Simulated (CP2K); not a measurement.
# CH6AlFSi (SMILES C[SiH2][AlH][F]) at PBE/DZVP-MOLOPT-SR-GTH (core potential), part 2 of 2

CP2K 2026.2.

### Step 3. The triplet at the same level

File qs.inp:

```
&GLOBAL
 PROJECT_NAME qs
 RUN_TYPE ENERGY
 PRINT_LEVEL MEDIUM
&END

&FORCE_EVAL
 METHOD QUICKSTEP
 &DFT
  BASIS_SET_FILE_NAME BASIS_MOLOPT
  POTENTIAL_FILE_NAME GTH_POTENTIALS
  MULTIPLICITY 3
  LSD T
  &QS
   METHOD GPW
   EPS_DEFAULT 1.0E-10
  &END
  &MGRID
   CUTOFF 400
   REL_CUTOFF 50
   NGRIDS 4
  &END
  &POISSON
   PERIODIC NONE
   POISSON_SOLVER MULTIPOLE
  &END
  &SCF
   SCF_GUESS ATOMIC
   EPS_SCF 1.0E-05
   MAX_SCF 40
   &OT
    MINIMIZER DIIS
    PRECONDITIONER FULL_ALL
   &END
   &OUTER_SCF
    EPS_SCF 1.0E-05
    MAX_SCF 2
   &END
  &END
  &XC
   &XC_FUNCTIONAL PBE
   &END
  &END
  &PRINT
   &MOMENTS
    PERIODIC F
    REFERENCE COM
    MAX_MOMENT 1
   &END
   &MO_CUBES
    NLUMO 2
    NHOMO -1
    WRITE_CUBE F
   &END
   &HIRSHFELD OFF
   &END
  &END
 &END
 &SUBSYS
  &CELL
   ABC 10.3 12.8 10.6
   PERIODIC NONE
  &END
  &COORD
   C      0.209300     1.522100    -0.549700
   Si    -0.487300     0.185700     0.578100
   Al     0.320500    -2.061900     0.018500
   F     -0.271300    -3.324400     0.910100
   H     -0.171000     2.504900    -0.262800
   H     -0.069900     1.340800    -1.589900
   H      1.299800     1.551100    -0.495300
   H     -1.978700     0.198000     0.509600
   H     -0.129200     0.490400     1.995500
   H      1.361100    -2.457900    -1.111000
  &END
  &TOPOLOGY
   &CENTER_COORDINATES
   &END
  &END
  &KIND C
   BASIS_SET DZVP-MOLOPT-SR-GTH-q4
   POTENTIAL GTH-PBE-q4
  &END
  &KIND Si
   BASIS_SET DZVP-MOLOPT-SR-GTH-q4
   POTENTIAL GTH-PBE-q4
  &END
  &KIND Al
   BASIS_SET DZVP-MOLOPT-SR-GTH-q3
   POTENTIAL GTH-PBE-q3
  &END
  &KIND F
   BASIS_SET DZVP-MOLOPT-SR-GTH-q7
   POTENTIAL GTH-PBE-q7
  &END
  &KIND H
   BASIS_SET DZVP-MOLOPT-SR-GTH-q1
   POTENTIAL GTH-PBE-q1
  &END
 &END
&END
```

Started as:

```console
$ OMP_NUM_THREADS=1 cp2k.psmp -i qs.inp -o qs.out
```

The log of the run:

```text
CP2K| version string:                                       CP2K version 2026.2
 CP2K| Input file name                                                    qs.inp

 GLOBAL| Basis set file name                                        BASIS_MOLOPT
 GLOBAL| Potential file name                                      GTH_POTENTIALS
 GLOBAL| Coordinate file name                                      __STD_INPUT__
 GLOBAL| Method name                                                        CP2K
 GLOBAL| Project name                                                         qs
 GLOBAL| Run type                                                         ENERGY
 GLOBAL| FFT library                                                       FFTW3
 GLOBAL| Diagonalization library                                       ScaLAPACK
 GLOBAL| Global print level                                               MEDIUM
 GLOBAL| Total number of message passing processes                             1
 GLOBAL| Number of threads for this process                                    1
 GLOBAL| CPU model name                     Intel(R) Xeon(R) Processor @ 2.50GHz

 CELL| Volume [angstrom^3]:                                          1397.504000
 CELL| Vector a [angstrom]:      10.300     0.000     0.000   |a| =    10.300000
 CELL| Vector b [angstrom]:       0.000    12.800     0.000   |b| =    12.800000
 CELL| Vector c [angstrom]:       0.000     0.000    10.600   |c| =    10.600000
 CELL| Angle (b,c), alpha [degree]:                                    90.000000
 CELL| Angle (a,c), beta  [degree]:                                    90.000000
 CELL| Angle (a,b), gamma [degree]:                                    90.000000
 CELL| Numerically orthorhombic:                                             YES
 CELL| Periodicity                                                          NONE

 GENERATE|  Preliminary Number of Bonds generated:                             0
 GENERATE|  Achieved consistency in connectivity generation.

 PW_GRID| Information for grid number                                          1
 PW_GRID| Cutoff [a.u.]                                                     19.4
 PW_GRID| spherical cutoff:                                                   NO
 PW_GRID|   Bounds   1              0      49                Points:          50
 PW_GRID|   Bounds   2              0      49                Points:          50
 PW_GRID|   Bounds   3              0      49                Points:          50
 PW_GRID| Volume element (a.u.^3)  0.7545E-01     Volume (a.u.^3)      9430.8246
 PW_GRID| Grid span                                                    HALFSPACE

 DFT| Spin unrestricted (spin-polarized) Kohn-Sham calculation               UKS
 DFT| Multiplicity                                                             3
 DFT| Number of spin states                                                    2
 DFT| Charge                                                                   0
 DFT| Self-interaction correction (SIC)                                       NO
 DFT| Cutoffs: density                                              1.000000E-10
 DFT|          gradient                                             1.000000E-10
 DFT|          tau                                                  1.000000E-10
 DFT|          cutoff_smoothing_range                               0.000000E+00
 DFT| XC density smoothing                                                  NONE
 DFT| XC derivatives                                                          PW

 FUNCTIONAL| PBE:

 QS| Method:                                                                 GPW
 QS| Density plane wave grid type                        NON-SPHERICAL FULLSPACE
 QS| Number of grid levels:                                                    4
 QS| Density cutoff [a.u.]:                                                200.0
 QS| Multi grid cutoff [a.u.]: 1) grid level                               200.0
 QS|                           2) grid level                                66.7
 QS|                           3) grid level                                22.2
 QS|                           4) grid level                                 7.4
 QS| Grid level progression factor:                                          3.0
 QS| Relative density cutoff [a.u.]:                                        25.0
 QS| Interaction thresholds: eps_pgf_orb:                                1.0E-05
 QS|                         eps_filter_matrix:                          0.0E+00
 QS|                         eps_core_charge:                            1.0E-12
 QS|                         eps_rho_gspace:                             1.0E-10
 QS|                         eps_rho_rspace:                             1.0E-10
 QS|                         eps_gvg_rspace:                             1.0E-05
 QS|                         eps_ppl:                                    1.0E-02
 QS|                         eps_ppnl:                                   1.0E-07

 ATOMIC KIND INFORMATION

  1. Atomic kind: C                                     Number of atoms:       1

     Orbital Basis Set                                     DZVP-MOLOPT-SR-GTH-q4

       Number of orbital shell sets:                                           1
       Number of orbital shells:                                               5
       Number of primitive Cartesian functions:                                5
[... 193 lines left out ...]
  Step     Update method      Time    Convergence         Total energy    Change
[... 1 line left out ...]
  Decoupling Energy:                                               0.0023691543
[... 1 line left out ...]
  Decoupling Energy:                                               0.0014641244
[... 1 line left out ...]
  Decoupling Energy:                                               0.0001894706
[... 1 line left out ...]
  Decoupling Energy:                                               0.0001801791
[... 1 line left out ...]
  Decoupling Energy:                                               0.0001465782
[... 1 line left out ...]
  Decoupling Energy:                                               0.0001238362
[... 1 line left out ...]
  Decoupling Energy:                                               0.0001488752
[... 1 line left out ...]
  Decoupling Energy:                                               0.0001409396
[... 1 line left out ...]
  Decoupling Energy:                                               0.0001672257
[... 1 line left out ...]
  Decoupling Energy:                                               0.0001692220
[... 1 line left out ...]
  Decoupling Energy:                                               0.0001821525
[... 1 line left out ...]
  Decoupling Energy:                                               0.0001915047
[... 1 line left out ...]
  Decoupling Energy:                                               0.0002097752
[... 1 line left out ...]
  Decoupling Energy:                                               0.0002304019
[... 1 line left out ...]
  Decoupling Energy:                                               0.0002523988
[... 1 line left out ...]
  Decoupling Energy:                                               0.0002654261
[... 1 line left out ...]
  Decoupling Energy:                                               0.0002787033
[... 1 line left out ...]
  Decoupling Energy:                                               0.0002843009
[... 1 line left out ...]
  Decoupling Energy:                                               0.0002832226
[... 1 line left out ...]
  Decoupling Energy:                                               0.0002992542
[... 1 line left out ...]
  Decoupling Energy:                                               0.0002971206
[... 1 line left out ...]
  Decoupling Energy:                                               0.0003029852
[... 1 line left out ...]
  Decoupling Energy:                                               0.0002959832
[... 1 line left out ...]
  Decoupling Energy:                                               0.0002967586
[... 1 line left out ...]
  Decoupling Energy:                                               0.0003012549
[... 1 line left out ...]
  Decoupling Energy:                                               0.0002993825
[... 1 line left out ...]
  Decoupling Energy:                                               0.0002994392
[... 1 line left out ...]
  Decoupling Energy:                                               0.0002995430
[... 1 line left out ...]
  Decoupling Energy:                                               0.0002993432
[... 1 line left out ...]
  Decoupling Energy:                                               0.0002993685
    30 OT DIIS     0.15E+00    9.8     0.00003389       -39.3656177765 -5.02E-06
  Decoupling Energy:                                               0.0002996112
    31 OT DIIS     0.15E+00   10.7     0.00001844       -39.3656192326 -1.46E-06
  Decoupling Energy:                                               0.0002997746
    32 OT DIIS     0.15E+00   11.6     0.00001228       -39.3656196004 -3.68E-07
  Decoupling Energy:                                               0.0002998836
    33 OT DIIS     0.15E+00   11.6     0.00000805       -39.3656197441 -1.44E-07

  *** SCF run converged in    33 steps ***

  Electronic density on regular grids:        -24.0000000482       -0.0000000482
  Core density on regular grids:               23.9999999976       -0.0000000024
  Total charge density on r-space grids:       -0.0000000506
  Total charge density g-space grids:          -0.0000000506

  Overlap energy of the core charge distribution:               0.00000090426363
  Self energy of the core charge distribution:               -102.01017266596300
  Core Hamiltonian energy:                                     28.68983878731627
  Hartree energy:                                              44.43217270019995
  Exchange-correlation energy:                                -10.47745946986689

  Total energy:                                               -39.36561974405004

  outer SCF iter =    1 RMS gradient =   0.80E-05 energy =        -39.3656197441
  outer SCF loop converged in   1 iterations or   33 steps

  Integrated spin density:                                          2.0000000007
  Integrated absolute spin density:                                 2.0212283309
  Ideal and single determinant S**2 :                    2.000000       2.003277

 !-----------------------------------------------------------------------------!
                     Mulliken Population Analysis

 #  Atom  Element  Kind  Atomic population (alpha,beta) Net charge  Spin moment
       1     C        1         2.199030     2.174070    -0.373100     0.024960
       2     Si       2         2.260803     1.677595     0.061602     0.583208
       3     Al       3         1.925693     0.881670     0.192637     1.044023
[... 6 lines of this table left out ...]
      10     H        5         0.525237     0.365815     0.108949     0.159422
 # Total charge and spin       13.000000    11.000000    -0.000000     2.000000

 !-----------------------------------------------------------------------------!

 ELECTRIC/MAGNETIC MOMENTS
  Reference Point [Bohr]             10.16457323     10.98879173     10.17512604
  Charges
    Electronic=    -24.00000000    Core=    24.00000000    Total=    -0.00000000
  Dipoles are based on the traditional operator.
  Dipole moment [Debye]
    X=  0.1497374E+00 Y=  0.3983768E+01 Z= -0.8882857E+00  Total=      4.0843461

  Eigenvalues of the occupied subspace spin            1
 ---------------------------------------------
      -1.03269035     -0.66569555     -0.50450564     -0.40537131
      -0.39436341     -0.39137831     -0.34546761     -0.33578680
      -0.33142979     -0.32499998     -0.32220256     -0.27835207
      -0.10831473
 Fermi Energy [eV] :   -2.947394

  Eigenvalues of the occupied subspace spin            2
 ---------------------------------------------
      -1.02753956     -0.66301195     -0.48451349     -0.39544201
      -0.39249436     -0.38582622     -0.33508874     -0.32806903
      -0.31799748     -0.31611004     -0.30610440
 Fermi Energy [eV] :   -8.329524

  Using OT eigensolver for additional unoccupied orbitals spin            1
  Lowest Eigenvalues of the unoccupied subspace spin            1
 -----------------------------------------------------
 OT| Eigensolver reached convergence in 123 iterations
      -0.05224569     -0.03680696

  Using OT eigensolver for additional unoccupied orbitals spin            2
  Lowest Eigenvalues of the unoccupied subspace spin            2
 -----------------------------------------------------
 OT| Eigensolver reached convergence in 161 iterations
      -0.23041976     -0.04759182

 HOMO - LUMO gap [eV] :    1.525716
 HOMO - LUMO gap [eV] :    2.059484

 ENERGY| Total FORCE_EVAL ( QS ) energy [hartree]            -39.365619744050036

 MEMORY| Estimated peak process memory [MiB]                                1317

 -------------------------------------------------------------------------------
 ----                             MULTIGRID INFO                            ----
 -------------------------------------------------------------------------------
 count for grid        1:          18138          cutoff [a.u.]          200.00
 count for grid        2:          14552          cutoff [a.u.]           66.67
 count for grid        3:          10841          cutoff [a.u.]           22.22
 count for grid        4:           2013          cutoff [a.u.]            7.41
 total gridlevel count  :          45544

 -------------------------------------------------------------------------------
 -                                                                             -
 -                                T I M I N G                                  -
 -                                                                             -
 -------------------------------------------------------------------------------
 SUBROUTINE                       CALLS  ASD         SELF TIME        TOTAL TIME
                                MAXIMUM       AVERAGE  MAXIMUM  AVERAGE  MAXIMUM
 CP2K                                 1  1.0    0.136    0.136  342.461  342.461
 qs_energies                          1  2.0    0.000    0.000  340.839  340.839
 scf_env_do_scf                       1  3.0    0.000    0.000  334.731  334.731
 scf_env_do_scf_inner_loop           33  4.0    0.005    0.005  325.721  325.721
 qs_ks_update_qs_env                 34  5.0    0.001    0.001  277.680  277.680
 rebuild_ks_matrix                   33  6.0    0.000    0.000  277.672  277.672
 qs_ks_build_kohn_sham_matrix        33  7.0    0.013    0.013  277.672  277.672
 fft_wrap_pw1pw2                   1100 10.4    0.047    0.047  230.351  230.351
 qs_vxc_create                       33  8.0    0.002    0.002  224.701  224.701
 xc_vxc_pw_create                    33  9.0    3.454    3.454  224.698  224.698
 fft_wrap_pw1pw2_200                698 11.9   14.742   14.742  223.879  223.879
 xc_pw_derive                       396 11.0    0.015    0.015  143.431  143.431
 xc_rho_set_and_dset_create          33 10.0    3.455    3.455  113.354  113.354
 xc_pw_divergence                    66 10.0    0.009    0.009  105.204  105.204
 fft3d_s                           1101 12.4   87.505   87.505   87.561   87.561
 -------------------------------------------------------------------------------

 -------------------------------------------------------------------------------
```

Run time: 5.7 min. Hardware: 1 thread of Intel Xeon at 2.50GHz (Skylake/Cascade Lake), shared host; peak memory 1.3 GiB.

### Step 4. Results

This closing draws on all 2 parts.

At PBE/DZVP-MOLOPT-SR-GTH (core potential):

| quantity | value |
| --- | --- |
| singlet: total energy | -39.49995 Eh |
| singlet: dipole moment | 2.31 D |
| singlet: HOMO energy | -6.31 eV |
| singlet: LUMO energy | -2.26 eV |
| singlet: HOMO–LUMO gap | 4.05 eV |
| triplet: total energy | -39.36562 Eh |
| triplet: dipole moment | 4.08 D |
| triplet: HOMO energy (highest over α and β) | -2.95 eV |
| triplet: ⟨S²⟩ | 2.003 |
| vertical energy of the triplet above the singlet | 3.655 eV |

In words: At this shape the triplet lies 3.66 eV (353 kJ/mol) above the singlet.
